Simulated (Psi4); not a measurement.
# SnSiH4ClF (SMILES [F][SnH]([SiH3])[Cl]), step by step

We compute a series of 15 runs (CAM-B3LYP/def2-SVP, UCAM-B3LYP/def2-SVP) of ClFH4SiSn and its partners. 

The calculation is run with Psi4 1.11.

**1. The structure to begin with**

The species is SnSiH4ClF (8 atoms), meant as a singlet with charge 0. As SMILES, `[F][SnH]([SiH3])[Cl]`. Geometry: relaxed at PBE0-D4/def2-TZVP (4 decimals).

Bond lengths: F1–Sn2 1.922 Å, Sn2–Si3 2.562 Å, Sn2–Cl4 2.326 Å, Sn2–H5 1.703 Å, Si3–H6 1.483 Å, Si3–H7 1.483 Å, Si3–H8 1.481 Å. Some angles: F1–Sn2–Si3 106.4°, F1–Sn2–Cl4 104.0°, Si3–Sn2–Cl4 108.4°, F1–Sn2–H5 104.3°, Si3–Sn2–H5 125.0°, Cl4–Sn2–H5 106.7°, Sn2–Si3–H6 108.7°, Sn2–Si3–H7 107.9°, Sn2–Si3–H8 107.4°, H6–Si3–H7 110.5°.

**2. The energy at CAM-B3LYP/def2-SVP (density fitting, core potential) (run 1)**

File clfh4sisn.sdf:

```

     RDKit          3D

  8  7  0  0  0  0  0  0  0  0999 V2000
   -2.1644    1.2073    0.0650 F   0  0  0  0  0  0  0  0  0  0  0  0
   -0.4911    0.7439   -0.7604 Sn  0  0  1  0  0  4  0  0  0  0  0  0
    0.7724   -0.7107    0.9286 Si  0  0  0  0  0  4  0  0  0  0  0  0
   -1.1037   -0.5888   -2.5662 Cl  0  0  0  0  0  0  0  0  0  0  0  0
    0.0810    2.2122   -1.4060 H   0  0  0  0  0  0  0  0  0  0  0  0
    1.0775    0.1078    2.1275 H   0  0  0  0  0  0  0  0  0  0  0  0
    2.0254   -1.1749    0.2849 H   0  0  0  0  0  0  0  0  0  0  0  0
   -0.1049   -1.8540    1.2709 H   0  0  0  0  0  0  0  0  0  0  0  0
  2  1  1  0
  3  2  1  0
  4  2  1  0
  2  5  1  6
  6  3  1  0
  7  3  1  0
  8  3  1  0
M  END
$$$$
```

File clfh4sisn.py:

```python
import psi4
from rdkit import Chem

psi4.set_memory(1600000000)
psi4.set_num_threads(1)
psi4.core.set_output_file('output.dat', False)

rd = Chem.SDMolSupplier('clfh4sisn.sdf', removeHs=False, sanitize=False)[0]
xyz = rd.GetConformer().GetPositions()
atoms = '\n'.join(f'{a.GetSymbol()} {x:.4f} {y:.4f} {z:.4f}' for a, (x, y, z) in zip(rd.GetAtoms(), xyz))
m = psi4.geometry('0 1\n' + atoms + '\nsymmetry c1')

options = {'basis': 'def2-SVP'}
psi4.set_options(options)

result, w = psi4.energy('cam-b3lyp', return_wfn=True)
print('E =', round(result, 9))
```

Command:

```console
python clfh4sisn.py
```

output.dat (excerpt; [...] marks lines left out):

```text
[...]
    !!!  WARNING: ECP capability is in beta. Please check occupations closely.  !!!
[...]
  Running in c1 symmetry.
[...]
  Nuclear repulsion =  326.570951289136190
[...]
  Multiplicity = 1
[...]
  Nalpha       = 33
  Nbeta        = 33
[...]
    Number of basis functions: 96
[...]
   @DF-RKS iter   1: -1065.84708385872773   -1.77995e+00   5.36606e-03 DIIS/ADIIS
[...]
   @DF-RKS iter   8: -1065.95232805276692   -3.74778e-08   5.60210e-07 DIIS
[...]
    Orbital Energies [Eh]
    ---------------------
    Doubly Occupied:
       1A   -101.556358     2A    -66.218562     3A    -24.705618
       4A     -9.511069     5A     -7.278830     6A     -7.272424
       7A     -7.272100     8A     -5.391863     9A     -5.218843
      10A     -3.754626    11A     -3.753052    12A     -3.752949
      13A     -3.563957    14A     -3.561996    15A     -3.558578
      16A     -1.203387    17A     -1.145842    18A     -1.140304
      19A     -1.139378    20A     -1.137897    21A     -1.108425
      22A     -0.875705    23A     -0.657275    24A     -0.581826
      25A     -0.467025    26A     -0.460416    27A     -0.451238
      28A     -0.443327    29A     -0.442441    30A     -0.407106
      31A     -0.389969    32A     -0.375502    33A     -0.350144
[...]
  @DF-RKS Final Energy: -1065.95232805276692
   => Energetics <=
    Nuclear Repulsion Energy =            326.5709512891361896
    One-Electron Energy =               -2206.0988654522625438
    Two-Electron Energy =                 872.9757894773072167
    DFT Exchange-Correlation Energy =     -59.4002033669477782
    Empirical Dispersion Energy =           0.0000000000000000
    VV10 Nonlocal Energy =                  0.0000000000000000
    Total Energy =                      -1065.9523280527669158
[...]
 Multipole Moments:
 ------------------------------------------------------------------------------------
     Multipole            Electronic (a.u.)      Nuclear  (a.u.)        Total (a.u.)
 ------------------------------------------------------------------------------------
 L = 1.  Multiply by 2.5417464519 to convert [e a0] to [Debye]
 Dipole X            :         -1.2172010            2.5616586            1.3444576
 Dipole Y            :         30.5777313          -30.5760767            0.0016546
 Dipole Z            :         -7.0804977            7.6430655            0.5625678
 Magnitude           :                                                    1.4574126
[...]
```

Standard output:

```text
E = -1065.952328053
```

Run time: 8.7 s. Hardware: 1 thread of AMD EPYC 7R43 (Zen 3), shared host; peak memory 0.71 GiB.

**3. The distorted shape: a single-point energy at CAM-B3LYP/def2-SVP (density fitting, core potential) (run 2)**

File clfh4sisn.sdf:

```

     RDKit          3D

  8  7  0  0  0  0  0  0  0  0999 V2000
   -2.2563    1.0074   -0.2058 F   0  0  0  0  0  0  0  0  0  0  0  0
   -0.5830    0.5440   -1.0312 Sn  0  0  1  0  0  4  0  0  0  0  0  0
    0.6805   -0.9106    0.6578 Si  0  0  0  0  0  4  0  0  0  0  0  0
   -1.1037   -0.5888   -2.5662 Cl  0  0  0  0  0  0  0  0  0  0  0  0
   -0.0109    2.0123   -1.6768 H   0  0  0  0  0  0  0  0  0  0  0  0
    0.9856   -0.0921    1.8567 H   0  0  0  0  0  0  0  0  0  0  0  0
    1.9335   -1.3748    0.0141 H   0  0  0  0  0  0  0  0  0  0  0  0
   -0.1968   -2.0539    1.0001 H   0  0  0  0  0  0  0  0  0  0  0  0
  2  1  1  0
  3  2  1  0
  4  2  1  0
  2  5  1  6
  6  3  1  0
  7  3  1  0
  8  3  1  0
M  END
$$$$
```

File job.py:

```python
import psi4
from rdkit import Chem

psi4.set_memory('1600 MB')
psi4.set_num_threads(1)
psi4.core.set_output_file('run.log', False)

rd = Chem.SDMolSupplier('clfh4sisn.sdf', removeHs=False, sanitize=False)[0]
xyz = rd.GetConformer().GetPositions()
atoms = '\n'.join(f'{a.GetSymbol()} {x:.4f} {y:.4f} {z:.4f}' for a, (x, y, z) in zip(rd.GetAtoms(), xyz))
mol = psi4.geometry('0 1\n' + atoms + '\nsymmetry c1')

psi4.set_options({
    'basis': 'def2-SVP',
})

E = psi4.energy("cam-b3lyp")
print('E =', round(E, 9))
for k, v in sorted(psi4.core.scalar_variables().items()):
    print(f'{k:45s} {v:18.10f}')
```

Command:

```console
python job.py
```

run.log (excerpt; [...] marks lines left out):

```text
[...]
    !!!  WARNING: ECP capability is in beta. Please check occupations closely.  !!!
[...]
  Running in c1 symmetry.
[...]
  Nuclear repulsion =  346.725712566155210
[...]
  Multiplicity = 1
[...]
  Nalpha       = 33
  Nbeta        = 33
[...]
    Number of basis functions: 96
[...]
   @DF-RKS iter   1: -1065.77558077958088   -1.43852e+00   5.51621e-03 ADIIS/DIIS
[...]
   @DF-RKS iter   8: -1065.88721527279063   -1.87331e-08   5.29589e-07 DIIS
[...]
    Orbital Energies [Eh]
    ---------------------
    Doubly Occupied:
       1A   -101.577545     2A    -66.206282     3A    -24.691796
       4A     -9.542833     5A     -7.309840     6A     -7.303168
       7A     -7.302543     8A     -5.379861     9A     -5.212205
      10A     -3.742317    11A     -3.741186    12A     -3.741097
      13A     -3.561104    14A     -3.554791    15A     -3.551476
      16A     -1.195599    17A     -1.164223    18A     -1.138541
      19A     -1.137694    20A     -1.131486    21A     -1.102719
      22A     -0.929287    23A     -0.648439    24A     -0.584908
      25A     -0.472109    26A     -0.470794    27A     -0.454355
      28A     -0.436091    29A     -0.434821    30A     -0.421845
      31A     -0.411324    32A     -0.397784    33A     -0.340700
[...]
  @DF-RKS Final Energy: -1065.88721527279063
   => Energetics <=
    Nuclear Repulsion Energy =            346.7257125661552095
    One-Electron Energy =               -2245.9308772754634447
    Two-Electron Energy =                 892.8120231535151561
    DFT Exchange-Correlation Energy =     -59.4940737169975691
    Empirical Dispersion Energy =           0.0000000000000000
    VV10 Nonlocal Energy =                  0.0000000000000000
    Total Energy =                      -1065.8872152727906268
[...]
 Multipole Moments:
 ------------------------------------------------------------------------------------
     Multipole            Electronic (a.u.)      Nuclear  (a.u.)        Total (a.u.)
 ------------------------------------------------------------------------------------
 L = 1.  Multiply by 2.5417464519 to convert [e a0] to [Debye]
 Dipole X            :         -2.4520954            3.5671370            1.1150416
 Dipole Y            :         28.0999832          -28.3889697           -0.2889865
 Dipole Z            :        -10.6066949           10.6058898           -0.0008051
 Magnitude           :                                                    1.1518817
[...]
```

The script printed:

```text
E = -1065.887215273
CURRENT ENERGY                                  -1065.8872152728
CURRENT REFERENCE ENERGY                        -1065.8872152728
DD SOLVATION ENERGY                                 0.0000000000
DFT FUNCTIONAL TOTAL ENERGY                     -1065.8872152728
DFT TOTAL ENERGY                                -1065.8872152728
DFT VV10 ENERGY                                     0.0000000000
DFT XC ENERGY                                     -59.4940737170
GRID ELECTRONS ALPHA                               32.9999869653
GRID ELECTRONS BETA                                32.9999869653
GRID ELECTRONS TOTAL                               65.9999739307
NUCLEAR REPULSION ENERGY                          346.7257125662
ONE-ELECTRON ENERGY                             -2245.9308772755
PCM POLARIZATION ENERGY                             0.0000000000
PE ENERGY                                           0.0000000000
SCF ITERATION ENERGY                            -1065.8872152728
SCF ITERATIONS                                      8.0000000000
SCF TOTAL ENERGY                                -1065.8872152728
TWO-ELECTRON ENERGY                               892.8120231535
XC GRID RADIAL POINTS                              75.0000000000
XC GRID SPHERICAL POINTS                          302.0000000000
XC GRID TOTAL POINTS                           172168.0000000000
```

Wall time 9 s (1 thread of AMD EPYC 7R43 (Zen 3), shared host); peak memory 0.73 GiB.

Runs 3 to 14 aren't shown in full; the table further down has their settings and results.

[end of part 1 of 2]
